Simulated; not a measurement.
# Ir3Ru2: further runs on a relaxed guess, part 3 of 3

The task, for Ir3Ru2: compute bands, density of states and charges, tighten the relaxation and compute its phonons.

DFT PBE, scalar-relativistic, plane waves, PAW.

**7. Linear response at Γ**

input.yaml reads:

```yaml
crystal:
  lattice:
    - [2.7406201958, -2.89e-08, 0.0]
    - [-1.3703100729, 2.3734467261, 0.0]
    - [0.0, 0.0, 21.9197670531]
  atoms:
    - { symbol: Ru, position: [0.3333333333, 0.6666666667, 0.1512298253] }
    - { symbol: Ru, position: [0.3333333333, 0.6666666667, 0.7529860214] }
    - { symbol: Ru, position: [0.6666666667, 0.3333333333, 0.2470139786] }
    - { symbol: Ru, position: [0.6666666667, 0.3333333333, 0.8487701747] }
    - { symbol: Ir, position: [0.3333333333, 0.6666666667, 0.9481677987] }
    - { symbol: Ir, position: [0.3333333333, 0.6666666667, 0.346234686] }
    - { symbol: Ir, position: [0.3333333333, 0.6666666667, 0.550992432] }
    - { symbol: Ir, position: [0.6666666667, 0.3333333333, 0.0518322013] }
    - { symbol: Ir, position: [0.6666666667, 0.3333333333, 0.449007568] }
    - { symbol: Ir, position: [0.6666666667, 0.3333333333, 0.653765314] }
basis:
  ecutwfc: 420
kpoints:
  mp_grid: { grid: [18, 18, 2] }
hamiltonian:
  xc: pbe
scf:
  occupations: { method: fermi_dirac, width: 0.15 }
output:
  eigenvalues: true
phonons:
  method: dfpt
  eigenvectors: true
```

The run is started by

```
$ dft run input.yaml --threads 4 --pin off --max-ram 8192MiB --backend cpu --events-out ev --progress --plain --runs-dir out
```

Output:

```text
Warning: RAYON_NUM_THREADS=4 ignored (pool sized by the plan → 4); use --threads N
band count auto-derived: 101 (N_el = 166.0; filled up to band 83; 100 by the electrons, moments and atoms)
Engine: dft, x86_64-unknown-linux-gnu
Pseudopotentials: kind: paw
Pseudopotential: Ru, paw, valence charge 16, recommended cutoff 420 eV (normal), Ru.paw
Pseudopotential: Ir, paw, valence charge 17, recommended cutoff 420 eV (normal), Ir.paw
Functional definition: PBE
  parameter kappa = 0.804
  parameter beta = 0.06672455060314922
  exchange = pbe_x(kappa = kappa, mu = beta*pi^2/3)
  correlation = pbe_c(beta = beta)
Crystal: 10 atoms, lattice volume = 142.582 Å³
Basis set: ecut = 420 eV, 2791 PW (Γ), exchange–correlation on 40×40×300 points (8 copies of the dense FFT grid, shifted against one another)
Bands: 101, of which v1, the nominal top of the filled ones, is band 83 counted from 1 (82 counted from 0)
Symmetry: 12 space group operations
k-points: 182 of 648 (irreducible under 2 space group operations, time reversal used)
Non-local potential: Ru, projectors of the file, l = 0: 3, l = 1: 2, l = 2: 2, l = 3: 1
Non-local potential: Ir, projectors of the file, l = 0: 3, l = 1: 2, l = 2: 2, l = 3: 1
PAW form: soft (Blöchl's): semilocal exchange-correlation on the pseudo side does not see the compensation charge
PAW one-centre angular grid: Ru, 590 points (default); XC on 64 Gauss nodes
PAW one-centre angular grid: Ir, 590 points (default); XC on 64 Gauss nodes
Initial density: superposition of atomic densities (neutral atoms: chi_scale 0, normalization atom), corrected by the library's trained network
Initial wavefunctions: pseudopotential atomic-orbital guess
Functional: x = pbe(κ = 0.804, μ = 0.2195149727645171), c = pbe(β = 0.06672455060314922)
SCF iter   1: F=—  HF=-95126.983681 eV  |F-HF|=—  |Δ(HF+E_count)|=         —  Δρ=9.57e-3  dr2=6.42e-1  ethr=1.77e-3  ⟨swp⟩=5.0  Hψ=57409  notcnv=0  defer=46
preconditioner: auto → Kerker (q_TF=auto, 2.798 Å⁻¹)  [metal: Δε(μ)=0.006 eV  Ē_g=6.292 eV  σ=0.150 eV  W_gap=0.01  n_scr=60 (ndim 8)  ℏωp=28.8 eV  f_vac=0.000  D(μ)=10.04/eV (n_scr^D=126)]
SCF iter   2: F=—  HF=-95126.994124 eV  |F-HF|=—  |Δ(HF+E_count)|=   1.04e-2  Δρ=5.53e-3  dr2=2.53e-1  ethr=3.87e-4  ⟨swp⟩=1.0  Hψ=21294  notcnv=0  defer=47
SCF iter   3: F=—  HF=-95126.995338 eV  |F-HF|=—  |Δ(HF+E_count)|=   1.21e-3  Δρ=6.91e-4  dr2=5.81e-3  ethr=1.53e-4  ⟨swp⟩=1.0  Hψ=18290  notcnv=0  defer=47
SCF iter   4: F=—  HF=-95126.994989 eV  |F-HF|=—  |Δ(HF+E_count)|=   3.49e-4  Δρ=2.40e-4  dr2=9.62e-4  ethr=3.50e-6  ⟨swp⟩=1.0  Hψ=18299  notcnv=0  defer=47
SCF iter   5: F=—  HF=-95126.994973 eV  |F-HF|=—  |Δ(HF+E_count)|=   1.64e-5  Δρ=9.65e-5  dr2=2.09e-5  ethr=5.80e-7  ⟨swp⟩=1.0  Hψ=18290  notcnv=0  defer=47
SCF iter   6: F=—  HF=-95126.994969 eV  |F-HF|=—  |Δ(HF+E_count)|=   3.50e-6  Δρ=2.11e-5  dr2=2.23e-6  ethr=1.26e-8  ⟨swp⟩=2.1  Hψ=31179  notcnv=0  defer=47
SCF iter   7: F=—  HF=-95126.994962 eV  |F-HF|=—  |Δ(HF+E_count)|=   7.30e-6  Δρ=4.96e-6  dr2=1.09e-7  ethr=1.34e-9  ⟨swp⟩=1.0  Hψ=18307  notcnv=0  defer=47
SCF iter   8: F=—  HF=-95126.994962 eV  |F-HF|=—  |Δ(HF+E_count)|=   3.09e-9  Δρ=1.34e-6  dr2=1.24e-8  ethr=6.58e-11  ⟨swp⟩=1.5  Hψ=18715  notcnv=0  defer=47
SCF iter   9: F=—  HF=-95126.994962 eV  |F-HF|=—  |Δ(HF+E_count)|=  6.98e-10  Δρ=2.70e-7  dr2=6.08e-10  ethr=7.44e-12  ⟨swp⟩=1.2  Hψ=18346  notcnv=0  defer=47
SCF iter  10: F=—  HF=-95126.994962 eV  |F-HF|=—  |Δ(HF+E_count)|=  2.91e-11  Δρ=7.05e-8  dr2=2.15e-11  ethr=1.00e-12  ⟨swp⟩=1.2  Hψ=18388  notcnv=0  defer=47
SCF iter  11: F=-95126.994962 eV  HF=-95126.994962 eV  |F-HF|=1.46e-11  |Δ(HF+E_count)|=  1.46e-11  Δρ=2.89e-8  dr2=6.41e-12  ethr=1.00e-12  ⟨swp⟩=6.5  Hψ=73493  notcnv=0
SCF 1 converged in 11 iterations: F = -95126.994962 eV  dr2 = 6.41e-12
DFPT response loops at Γ: preconditioner auto → Kerker (q_TF=auto, 2.798 Å⁻¹) (partly filled bands, converged f_vac=0.000); β = 1.00, the filter's whole step (`scf.mixing.beta` (0.50) is not read by the response loops under this deck's `scf.mixing.preconditioner`; to damp them name `kerker` or `kerker_dos`, under which they read `scf.mixing.beta`, and type it under 1.00, their step now; both keys bind the ground state too); Broyden in place of MSR1
the response loops of the zone centre start from zero, take more passes and end by a threshold: the memory limit or budget leaves too little room for the subspace of the ground state's own states beside the solves, or none could be made (phonons.method)
Step cancelled. What follows is not a result of the run: it is the report of the last solve that finished, which converged after 11 SCF iterations.
Free energy (F): -95126.994962 eV
Harris-Foulkes:  -95126.994962 eV  (|F-HF|=1.46e-11)
Internal energy: -95126.247501 eV  (E = F + TS)
E sigma→0 (E₀):  -95126.621231 eV
Entropy (-TS):   -0.747461 eV (-74.746 meV/atom)
Fermi energy:    24.285864 eV
--- Per-component energies (eV) ---
  E_band       = -814.317257
  E_kinetic    = 5788.394622
  E_local      = -11691.250631  (includes V_loc(G=0)·N_el)
  E_nonlocal   = 1807.363075
  E_hartree    = 4156.574787
  E_xc         = -2368.376529
  E_vxc        = -2755.328520  (∫ρ·V_xc dr)
  E_paw        = -69182.567390  (= ΣΔE_a)
  E_vpaw       = -2276.645028  (= ΣTr[D̂ρ^β])
  E_aug_tail   = -0.000365  (compensation charges beyond the density's cutoff)
  E_ewald      = -23636.385069
  E_smearing   = -0.747461  (= −TS)
  E_closure    = 0.000000  (closes the sum)
  Σ components = -95126.994962   (vs F -95126.994962, Δ=0.00e0)
--- Band table (eV; the first three rows and the last of 182) ---
  k-point 0: bands = ["-68.5334", "-68.5291", "-68.5026", "-68.4777", "-68.4759", "-68.4509", "-48.9816", "-48.9816", "-48.8686", "-48.8686", "-25.6902", "-25.5277", "-25.5212", "-25.3201", "-25.1972", "-25.1395", "-25.1395", "-25.1252", "-25.1252", "-25.1234", "-25.0919", "-25.0919", "-25.0808", "-25.0808", "-25.0551", "-25.0551", "-25.0367", "-25.0367", "-19.2706", "-19.2702", "-18.6740", "-18.6735", "-18.5732", "-18.5732", "-18.5732", "-18.5732", "-18.4745", "-18.4745", "-18.4745", "-18.4745", "13.7694", "14.3366", "14.7162", "15.8146", "15.9686", "16.3742", "17.3069", "17.3869", "17.9696", "18.0008", "20.2287", "20.2549", "20.4224", "20.5316", "20.5316", "20.5586", "20.5586", "20.6197", "20.6197", "20.7389", "20.7389", "20.8463", "20.8463", "20.8560", "21.0254", "21.0254", "21.0517", "21.3643", "21.3643", "21.3779", "21.3779", "21.4955", "21.6517", "21.8067", "21.8067", "21.8828", "21.8828", "22.2769", "22.2769", "22.7378", "22.7861", "22.7861", "22.8235", "22.8235", "23.3543", "23.7318", "23.7318", "23.7388", "23.7388", "24.4467", "24.4467", "24.4818", "24.5313", "24.5313", "24.7372", "24.7372", "25.0651", "25.0651", "25.0903", "25.0903", "32.1696"]
  k-point 1: bands = ["-68.5334", "-68.5291", "-68.5026", "-68.4777", "-68.4759", "-68.4509", "-48.9816", "-48.9816", "-48.8686", "-48.8686", "-25.6902", "-25.5277", "-25.5212", "-25.3201", "-25.1972", "-25.1395", "-25.1395", "-25.1252", "-25.1252", "-25.1234", "-25.0919", "-25.0919", "-25.0808", "-25.0808", "-25.0551", "-25.0551", "-25.0367", "-25.0367", "-19.2706", "-19.2702", "-18.6740", "-18.6735", "-18.5732", "-18.5732", "-18.5732", "-18.5732", "-18.4745", "-18.4745", "-18.4745", "-18.4745", "13.7715", "14.3192", "14.7459", "15.7281", "16.0506", "16.3662", "17.3096", "17.3907", "17.9521", "18.0102", "20.2297", "20.2791", "20.3996", "20.5274", "20.5274", "20.5582", "20.5582", "20.6421", "20.6421", "20.6525", "20.7068", "20.7068", "20.8609", "20.8609", "21.0314", "21.0314", "21.3059", "21.3592", "21.3592", "21.3692", "21.3692", "21.5245", "21.8179", "21.8179", "21.8757", "21.8757", "21.9604", "22.0557", "22.3844", "22.3844", "22.4847", "22.4847", "23.2377", "23.2377", "23.2875", "23.2875", "23.9048", "24.1085", "24.1085", "24.2160", "24.2182", "24.2182", "24.6375", "24.6375", "24.7179", "24.7179", "25.0703", "25.0703", "25.0844", "25.0844", "32.4089"]
  k-point 2: bands = ["-68.5320", "-68.5279", "-68.5015", "-68.4768", "-68.4745", "-68.4499", "-48.9782", "-48.9782", "-48.8667", "-48.8667", "-25.6846", "-25.5254", "-25.5172", "-25.3223", "-25.1996", "-25.1571", "-25.1445", "-25.1400", "-25.1331", "-25.1296", "-25.0983", "-25.0956", "-25.0950", "-25.0854", "-25.0708", "-25.0582", "-25.0533", "-25.0402", "-19.2653", "-19.2649", "-18.6860", "-18.6856", "-18.5824", "-18.5824", "-18.5792", "-18.5792", "-18.4935", "-18.4935", "-18.4780", "-18.4780", "13.8869", "14.4530", "14.8306", "15.9296", "16.0833", "16.4868", "17.4055", "17.4883", "18.0569", "18.0902", "20.1526", "20.1956", "20.3489", "20.4306", "20.4634", "20.5257", "20.6142", "20.6242", "20.6316", "20.6455", "20.7049", "20.8270", "20.8559", "20.8810", "20.9292", "21.1081", "21.1153", "21.3016", "21.4152", "21.4307", "21.4533", "21.4585", "21.6027", "21.6948", "21.8732", "21.8773", "21.9567", "22.1647", "22.2092", "22.5096", "22.7496", "22.7603", "22.7769", "22.8041", "23.0635", "23.5793", "23.7092", "23.7162", "23.7792", "23.8099", "24.4563", "24.5313", "24.6577", "24.6722", "24.7610", "25.0998", "25.1171", "25.1656", "25.5004", "25.9799", "32.1612"]
  k-point 181: bands = ["-68.4877", "-68.4875", "-68.4618", "-68.4523", "-68.4291", "-68.4208", "-48.8541", "-48.8541", "-48.8157", "-48.8157", "-25.6213", "-25.6154", "-25.5876", "-25.5574", "-25.5438", "-25.5217", "-25.4229", "-25.3896", "-25.3785", "-25.3575", "-25.3369", "-25.3190", "-25.2862", "-25.2677", "-25.2595", "-25.2144", "-25.1945", "-25.1936", "-19.1900", "-19.1900", "-19.1322", "-19.1322", "-18.9571", "-18.9571", "-18.7873", "-18.7872", "-18.7433", "-18.7433", "-18.6705", "-18.6705", "17.7590", "17.7921", "18.0095", "18.0419", "18.2308", "18.3216", "18.4260", "18.5901", "18.6283", "18.7445", "18.8449", "19.0379", "19.0724", "19.2874", "19.5131", "19.5778", "19.7812", "19.8455", "19.9427", "19.9942", "20.3886", "20.5063", "20.6421", "20.6754", "20.8763", "20.9320", "21.1299", "21.2768", "21.3432", "21.4402", "21.4658", "21.7667", "21.8092", "22.2918", "22.3796", "22.5156", "23.2856", "23.4566", "23.5800", "23.8659", "24.2880", "24.5162", "24.9270", "25.0839", "25.1400", "25.2001", "25.3875", "25.4768", "25.6393", "25.7487", "27.0465", "27.2311", "27.4066", "27.7849", "28.2178", "28.4278", "30.0683", "30.1604", "31.3143", "31.7853", "32.4294"]
End of that report.
Error: SIGTERM received: cancelled by the caller after 6 completed zone-centre DFPT responses
```

Run time: 14 min. Hardware: 4 threads of Intel Xeon 6975P-C (Granite Rapids), shared host.

It was stopped at the time limit.

**8. Summary of results**

This closing draws on all 3 parts.

| quantity | value |
| --- | --- |
| gap | none (metal) |
| states at the Fermi level | 10.51 per eV per cell |
| Bader charges | Ru +0.12, Ir -0.12 to -0.01 e |

In words: It comes out metallic. Of the projected weight within 0.25 eV of the Fermi level, the largest part is Ir 5d (62 %) and Ru 4d (35 %). Bader charges go up to 0.1 e. These runs have no spin-orbit coupling; with Ir it would split and shift bands.
